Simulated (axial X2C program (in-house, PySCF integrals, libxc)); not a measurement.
# OsNa⁺: bond curves with and without spin–orbit coupling

What are the state, bond length, wavenumber and bond energy of OsNa⁺, and what does spin–orbit coupling change?

Method: all-electron X2C, Os dyall-cv3z, Na dyall-cv3z; program: an in-house X2C program for linear molecules on PySCF integrals.

All values are calculated.

## 1. Set-up

The input, task.json:

```json
{"zs": [76, 11], "q": 1, "bas": ["dyall-cv3z", "dyall-cv3z"], "levels": ["PBE0", "HF", "PW91"], "cc": true, "r0": 2.84, "thr": -1.0, "nmax": 90, "npts": 10, "nst": 2, "ntry": 6}
```

Keys: zs atomic numbers; q charge; bas basis sets; levels methods (HF also brings MP2); cc coupled cluster on or off; r0 starting distance in Å; thr threshold in hartree for freezing inner shells (an s shell follows its p shell); nmax most natural virtual spinors; npts points asked for on the curve; nst determinants followed; ntry starts of the search.

Command:

```bash
> python so2c.py task.json out
```

Spin-free means the one-electron spin-free X2C Hamiltonian; two-component (2c) means X2C with spin–orbit coupling and atomic mean-field two-electron Coulomb and Gaunt terms. Basis: Os dyall-cv3z contracted to [13s14p9d6f4g], Na dyall-cv3z contracted to [9s8p5d2f]; Gaussian nuclei, density fitting. Masses: Os 191.961 u, Na 22.990 u.

Notation: σ, π±, δ± give the projection m of an orbital's angular momentum (0, ±1, ±2), α and β its spin, Λ and M_S the sums; ω is the projection of a spinor's total angular momentum and Ω the sum. Logs are in hartree.

The results follow Hamiltonian by Hamiltonian and level by level.

## 2. State search with PBE0

PBE0 moves the distance from 2.840 Å to 3.083 Å and compares determinants there.

Spin-free determinants:

| ΔE (eV) | state | open shells |
| --- | --- | --- |
| 0.00 | M_S = 2, Λ = 0 | beyond closed shells: π+α, π-α, δ+α, δ-α |
| 0.01 | M_S = 2, Λ = 1 | beyond closed shells: σα, π+α, π+β, π-α, δ+α, δ-α |
| 0.20 | M_S = 2, Λ = 2 | beyond closed shells: σα, π+α, π-α, δ+α, δ+β, δ-α |
| 0.68 | M_S = 2, Λ = 0 | beyond closed shells: 2 × σα, δ+α, δ-α |
| 1.07 | M_S = 2, Λ = 3 | beyond closed shells: 2 × σα, π+α, π+β, π-α, δ+α, δ+β, δ-α |
| 1.34 | M_S = 1, Λ = 2 | beyond closed shells: σβ, π+α, π-α, δ+α, δ+β, δ-α |
| 1.48 | M_S = 1, Λ = 1 | beyond closed shells: σβ, π+α, π+β, π-α, δ+α, δ-α |

Two-component determinants:

| ΔE (eV) | state | open shells |
| --- | --- | --- |
| 0.00 | Ω = 4 | excess of +ω over −ω: ω = 3/2, ω = 5/2 |
| 0.01 | Ω = 3 | excess of +ω over −ω: ω = 1/2, ω = 5/2 |
| 0.16 | Ω = 2 | excess of +ω over −ω: ω = -1/2, ω = 5/2 |
| 0.31 | Ω = 1 | excess of +ω over −ω: ω = -3/2, ω = 5/2 |
| 0.75 | Ω = 5 | excess of +ω over −ω: 2 × ω = 1/2, ω = 3/2, ω = 5/2 |
| 0.86 | Ω = 2 | excess of +ω over −ω: 2 × ω = 1/2, ω = -3/2, ω = 5/2 |
| 1.09 | Ω = 1 | excess of +ω over −ω: ω = -1/2, ω = 3/2 |

## 3. PBE0, spin-free

State followed: M_S = 2, Λ = 0 (beyond closed shells: π+α, π-α, δ+α, δ-α). The scan is laid around 3.144 Å, a first estimate of the minimum, and this SCF restarts from the orbitals of the search.

The SCF at the reference distance of 3.144 Å:

```text
spin-free X2C-1e  PBE0
basis functions 250  fitting functions 1205  grid points 5085
iter        total energy     max residual
   1     -17417.348467672     3.57e+00
   2     -17417.665104557     2.97e-02
   3     -17417.665934920     1.10e-02
   4     -17417.666214735     6.96e-03
   5     -17417.666284326     1.55e-03
   6     -17417.666296229     8.76e-04
   7     -17417.666297707     2.55e-04
   8     -17417.666297901     1.37e-04
   9     -17417.666298012     6.03e-05
  10     -17417.666298017     7.30e-06
converged
one-electron -24157.75977269  Coulomb 6958.19630965  exact exchange -88.31070924  xc functional -270.50209658  nuclear repulsion 140.70997084
```

Along the bond, energies from the lowest point:

| R (Å) | E (eV) | μ (D) | HOMO (eV) | LUMO (eV) | iterations |
| --- | --- | --- | --- | --- | --- |
| 2.861 | 0.0629 | 8.23 | -10.85 | -8.09 | 16 |
| 2.955 | 0.0222 | 8.62 | -10.76 | -8.00 | 13 |
| 3.050 | 0.0039 | 9.03 | -10.67 | -7.91 | 11 |
| 3.144 | 0.0000 | 9.45 | -10.58 | -7.82 | 10 |
| 3.254 | 0.0106 | 9.96 | -10.48 | -7.72 | 12 |
| 3.364 | 0.0326 | 10.47 | -10.38 | -7.61 | 11 |
| 3.506 | 0.0699 | 11.16 | -10.24 | -7.48 | 11 |

Dipoles are positive if Na is the positive end and refer to the centre of mass.

Outer orbitals at the reference distance:

```csv
symmetry,occupied,ε (eV),atomic character
δ-α,yes,-13.94,100% Os d
δ+α,yes,-13.94,100% Os d
π-α,yes,-13.69,99% Os d
π+α,yes,-13.69,99% Os d
σα,yes,-12.92,97% Os d
σα,yes,-12.11,"75% Os s, 11% Na p, 8% Na s"
σβ,yes,-11.34,"82% Os d, 8% Os s, 5% Na s"
σβ,yes,-10.58,"61% Os s, 16% Os d, 10% Na p"
δ+β,no,-7.82,100% Os d
δ-β,no,-7.82,100% Os d
π-β,no,-7.43,96% Os d
π+β,no,-7.43,96% Os d
```

PBE0 fields in the half plane through the axis: z from -2.4 to 5.4 Å across, distance from the axis 0.15 to 2.25 Å upwards; Os lies at z = 0 and Na at z = 3.144 Å; the ELF is damped to zero where the density is low.

log10 density (e/bohr³). Ten even steps from '0' (-6.13 ) to '9' (1.83 ):
```
222333344443333332222111000
223334444444443333222211100
233344455554444333332221100
333445555555544444433322110
334455566655554444554432210
344556667666555455665443211
344556778776655556776543211
344566789876655567887643211
```

ELF. Ten even steps from ' ' (0.00 ) to '@' (0.85 ):
```
          ..--======--::::....                        
        ..::==++++++==--------::..                    
      ..::--==++++++======++++--                      
    ....::--==++++++======****::                      
  ..::::::::--==++==----++##**..      ..              
..::--------==**##**----++%%**    --****==..          
..--==++++++****==****++**%%++  ..%%@@@@%%==..        
::==++****##%%++--++######@@++  ==@@****@@**..        
```

Re = 3.123 Å, ωe = 134.2 cm⁻¹, Be = 0.08418 cm⁻¹, De = 0.669 eV, μ = 9.36 D.

## 4. HF, spin-free

Output at 3.144 Å:

```text
spin-free X2C-1e  HF
basis functions 250  fitting functions 1205  grid points 5085
iter        total energy     max residual
   1     -17412.096329140     1.07e+00
   2     -17412.135896626     2.25e-02
   3     -17412.137305703     9.51e-02
   4     -17412.138606327     1.29e-02
   5     -17412.138743758     2.57e-03
   6     -17412.138890275     1.09e-02
   7     -17412.138950903     7.38e-03
   8     -17412.138990346     1.02e-03
   9     -17412.139002166     1.68e-03
  10     -17412.139006523     1.29e-03
  11     -17412.139008022     2.77e-04
  12     -17412.139008353     1.29e-04
  13     -17412.139008399     9.09e-05
  14     -17412.139008407     1.54e-05
  15     -17412.139008408     4.68e-06
  16     -17412.139008408     3.82e-06
  17     -17412.139008408     6.51e-07
converged
one-electron -24160.26098989  Coulomb 6960.89566587  exact exchange -353.48365524  xc functional 0.00000000  nuclear repulsion 140.70997084
```

No constants are quoted: too few points lie around the minimum for a second fit to confirm the first.

## 5. PW91, spin-free

The SCF at the reference distance of 3.144 Å:

```text
spin-free X2C-1e  PW91
basis functions 250  fitting functions 1205  grid points 5085
iter        total energy     max residual
   1     -17419.681715419     3.37e-01
   2     -17419.687129611     1.27e-02
   3     -17419.687900492     2.14e-02
   4     -17419.688047713     2.20e-03
   5     -17419.688063130     2.89e-03
   6     -17419.688066584     4.49e-04
   7     -17419.688066940     3.15e-04
   8     -17419.688067029     8.45e-05
   9     -17419.688067034     1.59e-05
converged
one-electron -24156.22792859  Coulomb 6956.61593228  exact exchange 0.00000000  xc functional -360.78604157  nuclear repulsion 140.70997084
```

Re = 3.116 Å, ωe = 133.6 cm⁻¹, Be = 0.08454 cm⁻¹, De = 0.712 eV, μ = 9.35 D.

## 6. Correlated methods, spin-free

Correlated methods: 8 electrons correlated (frozen shells, counted by type: Os 5 s, 4 p, 2 d, 1 f; Na 2 s, 1 p), 320 virtual spinors in MP2.

Output of the correlated part at 3.144 Å:

```text
correlated 8  virtual 320  natural virtual 89  E(MP2) -0.174321022  MP2 remainder -0.004749023
iter   CCSD correlation   residual
   1     -0.172324517   9.64e-02
   2     -0.177469800   4.79e-02
   3     -0.178574296   2.02e-02
   4     -0.178825601   8.28e-03
   5     -0.178951697   2.80e-03
   6     -0.178948739   9.36e-04
   7     -0.178953153   2.91e-04
   8     -0.178954583   1.13e-04
   9     -0.178954730   5.28e-05
  10     -0.178954785   1.58e-05
  11     -0.178954913   5.31e-06
  12     -0.178954968   1.60e-06
  13     -0.178954985   5.79e-07
(T) -0.008288581  T1 0.0535  D1 0.1414  max T2 0.082
```

T1 in the output is the amplitude norm over the root of the electron number; divide by √2 for the Lee–Taylor value.

Coupled cluster ran at too few distances for a curve.

MP2: Re = 3.107 Å, ωe = 144.6 cm⁻¹, Be = 0.08503 cm⁻¹, De = 0.446 eV.

## 7. A higher determinant, spin-free

State: M_S = 2, Λ = 1 (beyond closed shells: σα, π+α, π+β, π-α, δ+α, δ-α).

Output at the reference distance:

```text
spin-free X2C-1e  PBE0
basis functions 250  fitting functions 1205  grid points 5085
iter        total energy     max residual
   1     -17417.358394288     3.57e+00
   2     -17417.664544138     2.93e-02
   3     -17417.665157887     1.08e-02
   4     -17417.665537357     7.23e-03
   5     -17417.665589607     1.79e-03
   6     -17417.665605803     1.04e-03
   7     -17417.665606964     3.70e-04
   8     -17417.665607544     2.29e-04
   9     -17417.665607652     1.10e-04
  10     -17417.665607673     1.72e-05
  11     -17417.665607684     2.45e-05
  12     -17417.665607685     4.62e-06
converged
one-electron -24158.70835463  Coulomb 6959.15862352  exact exchange -88.31330521  xc functional -270.51254221  nuclear repulsion 140.70997084
```

| R (Å) | E above the lowest PBE0 point (eV) |
| --- | --- |
| 2.861 | 0.052 |
| 2.955 | 0.023 |
| 3.050 | 0.014 |
| 3.144 | 0.019 |
| 3.254 | 0.038 |
| 3.364 | 0.067 |
| 3.506 | 0.112 |

Re = 3.058 Å, ωe = 139.2 cm⁻¹, Be = 0.0878 cm⁻¹, μ = 8.87 D. Te = 0.01 eV.

## 8. The spin-free curves together

Energy (eV) of the followed determinant, spin-free, from each level's lowest point:

| R (Å) | PBE0 | HF | MP2 | PW91 |
| --- | --- | --- | --- | --- |
| 2.861 | 0.063 | 0.145 | 0.063 | 0.059 |
| 2.955 | 0.022 | 0.080 | 0.021 | 0.020 |
| 3.050 | 0.004 | 0.037 | 0.002 | 0.003 |
| 3.144 | 0.000 | 0.012 | 0.000 | 0.000 |
| 3.254 | 0.011 | 0.000 | 0.013 | 0.012 |
| 3.364 | 0.033 | 0.001 | 0.038 | 0.034 |
| 3.506 | 0.070 | 0.017 | 0.079 | 0.073 |

## 9. PBE0, 2c

State followed: Ω = 4 (excess of +ω over −ω: ω = 3/2, ω = 5/2). The scan is laid around 3.144 Å, a first estimate of the minimum, and this SCF restarts from the orbitals of the search.

The SCF at the reference distance of 3.144 Å:

```text
two-component X2C + atomic mean field  PBE0
basis functions 250  fitting functions 1205  grid points 5085
iter        total energy     max residual
   1     -17417.307532397     3.12e+00
   2     -17417.609759225     2.96e-02
   3     -17417.610258598     1.02e-02
   4     -17417.610699480     7.55e-03
   5     -17417.610745155     1.85e-03
   6     -17417.610764102     1.14e-03
   7     -17417.610765238     4.33e-04
   8     -17417.610766052     2.73e-04
   9     -17417.610766215     1.26e-04
  10     -17417.610766311     8.99e-05
  11     -17417.610766361     1.42e-05
  12     -17417.610766362     1.06e-05
converged
one-electron -24141.92443437  Coulomb 6957.79800013  exact exchange -88.28856256  xc functional -270.49183158  nuclear repulsion 140.70997084  atomic mean-field constant -15.41390882
```

Along the bond, energies from the lowest point:

| R (Å) | E (eV) | μ (D) | HOMO (eV) | LUMO (eV) | iterations |
| --- | --- | --- | --- | --- | --- |
| 2.861 | 0.0703 | 8.10 | -10.88 | -7.92 | 18 |
| 2.955 | 0.0267 | 8.48 | -10.81 | -7.83 | 15 |
| 3.050 | 0.0059 | 8.87 | -10.74 | -7.75 | 13 |
| 3.144 | 0.0000 | 9.27 | -10.68 | -7.67 | 12 |
| 3.254 | 0.0088 | 9.76 | -10.60 | -7.57 | 13 |
| 3.364 | 0.0293 | 10.26 | -10.52 | -7.48 | 13 |
| 3.506 | 0.0654 | 10.93 | -10.39 | -7.37 | 14 |

Dipoles are positive if Na is the positive end and refer to the centre of mass.

Outer spinors at the reference distance:

```
   ω  occupied  ε (eV)              atomic character    λ mixture
-1/2       yes  -13.44                      99% Os d  96% π, 4% σ
-3/2       yes  -13.22                     100% Os d  98% δ, 2% π
 1/2       yes  -13.10                      98% Os d  96% σ, 4% π
 3/2       yes  -13.00                      99% Os d  96% π, 4% δ
 5/2       yes  -12.34                     100% Os d       100% δ
 1/2       yes  -11.87   76% Os s, 11% Na p, 8% Na s       100% σ
-1/2       yes  -10.79  46% Os s, 25% Os d, 14% Na s  99% σ, 1% π
 3/2       yes  -10.68                     100% Os d  96% δ, 4% π
-1/2        no   -7.67   72% Os d, 22% Os s, 3% Na p  98% σ, 2% π
 1/2        no   -7.48                      96% Os d  95% π, 5% σ
-3/2        no   -7.07             96% Os d, 2% Na p  98% π, 2% δ
-5/2        no   -6.68                     100% Os d       100% δ
```

PBE0 fields in the half plane through the axis: z from -2.4 to 5.4 Å across, distance from the axis 0.15 to 2.25 Å upwards; Os lies at z = 0 and Na at z = 3.144 Å; the ELF is damped to zero where the density is low.

log10 density (e/bohr³). Ten even steps from ' ' (-6.05 ) to '@' (1.83 ):
```
..::::--------------------------::::::::::......      
::::------================----------::::::::......    
::------======++++++==========----------::::::....    
------====++++++++++++++==============------::::....  
----====++++++******++++++++================--::::..  
--====++++******##******++++++==++++****++====--::....
--====++++**####%%####**++++++++++**####**++==--::....
--====++++**##%%@@%%##****++++++**##%%%%##**==--::....
```

ELF. Ten even steps from '0' (0.00 ) to '9' (0.85 ):
```
000001111111111000000000000
000011222222333210000000000
000122333333456410000000000
001223333334567300000000000
012333344434577100010000000
123443467644687003664100000
134444664664696018998410000
134555753565695049669610000
```

Re = 3.137 Å, ωe = 134.3 cm⁻¹, Be = 0.08341 cm⁻¹, De = 0.612 eV, μ = 9.25 D.

## 10. HF, 2c

The SCF at the reference distance of 3.144 Å:

```text
two-component X2C + atomic mean field  HF
basis functions 250  fitting functions 1205  grid points 5085
iter        total energy     max residual
   1     -17411.984622464     1.07e+00
   2     -17412.024068719     2.20e-02
   3     -17412.026107894     1.02e-01
   4     -17412.028089382     2.81e-02
   5     -17412.029556333     2.42e-02
   6     -17412.030610067     4.18e-02
   7     -17412.030947514     2.13e-02
   8     -17412.031091651     5.32e-03
   9     -17412.031123199     5.89e-03
  10     -17412.031159250     2.19e-03
  11     -17412.031175806     8.45e-04
  12     -17412.031179567     9.27e-04
  13     -17412.031180967     2.97e-04
  14     -17412.031181203     5.93e-05
  15     -17412.031181307     1.13e-04
  16     -17412.031181374     8.97e-05
  17     -17412.031181413     2.13e-05
  18     -17412.031181425     1.18e-05
  19     -17412.031181427     9.89e-06
  20     -17412.031181428     4.98e-06
  21     -17412.031181429     2.78e-06
converged
one-electron -24143.04736553  Coulomb 6959.10675656  exact exchange -353.38663448  xc functional 0.00000000  nuclear repulsion 140.70997084  atomic mean-field constant -15.41390882
```

No constants are quoted: too few points lie around the minimum for a second fit to confirm the first.

## 11. PW91, 2c

The SCF at the reference distance of 3.144 Å:

```text
two-component X2C + atomic mean field  PW91
basis functions 250  fitting functions 1205  grid points 5085
iter        total energy     max residual
   1     -17419.647937634     3.36e-01
   2     -17419.653378080     1.23e-02
   3     -17419.654197119     2.33e-02
   4     -17419.654387348     1.43e-03
   5     -17419.654413219     2.84e-03
   6     -17419.654438249     4.93e-04
   7     -17419.654449777     1.10e-03
   8     -17419.654451588     2.20e-04
   9     -17419.654451946     8.78e-05
  10     -17419.654451973     5.12e-05
  11     -17419.654451979     6.43e-06
converged
one-electron -24140.73808014  Coulomb 6956.57013901  exact exchange 0.00000000  xc functional -360.78257287  nuclear repulsion 140.70997084  atomic mean-field constant -15.41390882
```

Re = 3.117 Å, ωe = 134.9 cm⁻¹, Be = 0.08451 cm⁻¹, De = 0.684 eV, μ = 9.22 D.

## 12. Correlated methods, 2c

Correlated methods: 8 electrons correlated (frozen shells, counted by type: Os 5 s, 4 p, 2 d, 1 f; Na 2 s, 1 p), 320 virtual spinors in MP2.

Output of the correlated part at 3.144 Å:

```text
correlated 8  virtual 320  natural virtual 90  E(MP2) -0.170802405  MP2 remainder -0.004583622
iter   CCSD correlation   residual
   1     -0.169696520   1.04e-01
   2     -0.176045798   5.89e-02
   3     -0.178253483   3.00e-02
   4     -0.178963772   1.43e-02
   5     -0.179339489   6.37e-03
   6     -0.179357686   3.48e-03
   7     -0.179399841   1.93e-03
   8     -0.179404166   1.03e-03
   9     -0.179412626   6.48e-04
  10     -0.179413887   3.71e-04
  11     -0.179418651   2.07e-04
  12     -0.179418293   1.20e-04
  13     -0.179419003   7.23e-05
  14     -0.179418731   4.51e-05
  15     -0.179418655   2.70e-05
  16     -0.179418512   1.40e-05
  17     -0.179418355   6.20e-06
  18     -0.179418285   2.99e-06
  19     -0.179418256   1.71e-06
  20     -0.179418258   1.07e-06
(T) -0.008452755  T1 0.0751  D1 0.1914  max T2 0.077
```

Coupled cluster ran at too few distances for a curve.

MP2: Re = 3.161 Å, ωe = 128.8 cm⁻¹, Be = 0.0822 cm⁻¹, De = 0.176 eV.

## 13. A higher determinant, 2c

State: Ω = 3 (excess of +ω over −ω: ω = 1/2, ω = 5/2).

Output at the reference distance:

```text
two-component X2C + atomic mean field  PBE0
basis functions 250  fitting functions 1205  grid points 5085
iter        total energy     max residual
   1     -17417.301803824     3.20e+00
   2     -17417.609142304     2.10e-02
   3     -17417.609762931     1.05e-02
   4     -17417.610142966     4.96e-03
   5     -17417.610194810     1.79e-03
   6     -17417.610210876     7.04e-04
   7     -17417.610211929     2.70e-04
   8     -17417.610212580     1.62e-04
   9     -17417.610212679     8.13e-05
  10     -17417.610212695     1.36e-05
  11     -17417.610212701     1.52e-05
converged
one-electron -24140.69913943  Coulomb 6956.55977756  exact exchange -88.28531080  xc functional -270.48160206  nuclear repulsion 140.70997084  atomic mean-field constant -15.41390882
```

| R (Å) | E above the lowest PBE0 point (eV) |
| --- | --- |
| 2.861 | 0.053 |
| 2.955 | 0.022 |
| 3.050 | 0.012 |
| 3.144 | 0.015 |
| 3.254 | 0.033 |
| 3.364 | 0.061 |
| 3.506 | 0.105 |

Re = 3.068 Å, ωe = 138.1 cm⁻¹, Be = 0.08723 cm⁻¹, μ = 8.92 D. Te = 0.01 eV.

## 14. The 2c curves together

Energy (eV) of the followed determinant, 2c, from each level's lowest point:

| R (Å) | PBE0 | HF | MP2 | PW91 |
| --- | --- | --- | --- | --- |
| 2.861 | 0.070 | 0.237 | 0.081 | 0.061 |
| 2.955 | 0.027 | 0.149 | 0.033 | 0.020 |
| 3.050 | 0.006 | 0.087 | 0.009 | 0.003 |
| 3.144 | 0.000 | 0.044 | 0.000 | 0.000 |
| 3.254 | 0.009 | 0.014 | 0.005 | 0.012 |
| 3.364 | 0.029 | 0.000 | 0.020 | 0.035 |
| 3.506 | 0.065 | 0.001 | 0.050 | 0.074 |

The whole job took 4.7 min on 1 thread of Arm Neoverse V1, shared host; peak memory 0.61 GiB.

## 15. Constants

Lowest determinant that the search found at its distance, spin-free: M_S = 2, Λ = 0 (beyond closed shells: π+α, π-α, δ+α, δ-α).

Lowest determinant that the search found at its distance, 2c: Ω = 4 (excess of +ω over −ω: ω = 3/2, ω = 5/2).

```tsv
Hamiltonian	level	Re (Å)	ωe (cm⁻¹)	De (eV)	μ (D)
spin-free	PBE0	3.123	134.2	0.669	9.36
spin-free	MP2	3.107	144.6	0.446	n/a
spin-free	PW91	3.116	133.6	0.712	9.35
2c	PBE0	3.137	134.3	0.612	9.25
2c	MP2	3.161	128.8	0.176	n/a
2c	PW91	3.117	134.9	0.684	9.22
```

Dipoles are positive if Na is the positive end and refer to the centre of mass. No constants: spin-free HF (too few points lie around the minimum for a second fit to confirm the first); 2c HF (too few points lie around the minimum for a second fit to confirm the first).

Time per point (s) on 1 thread of Arm Neoverse V1, shared host (2c runs); the times are rough: PBE0 1.7, MP2 1.7, PW91 0.59.

**Reading.** At MP2, going from spin-free to two-component changes Re by +53 mÅ, ωe by -10.9 %; the two runs may stand on different determinants, so this isn't spin–orbit coupling alone. It costs about 1.9 times the time. De moves by -0.27 eV; both De rest on single-determinant atoms, which can miss part of an open shell's spin–orbit lowering.

De refers to Os + Na+, each in the lowest determinant found, which need not be this curve's own limit. Each curve is one determinant whose occupation by symmetry is held fixed; it was picked as the lowest of a PBE0 search that is not exhaustive. De is counted from the lowest determinant-based energies of the atoms at the same level, without counterpoise correction. Density functionals use the spin component along the axis (collinear). With several unpaired electrons one determinant need not be a pure state. The spin-free determinant is spin-contaminated at some levels, which hurts MP2 most. With the outer-core shells frozen, correlated bond lengths of heavy atoms tend to come out a few hundredths of an ångström too long.
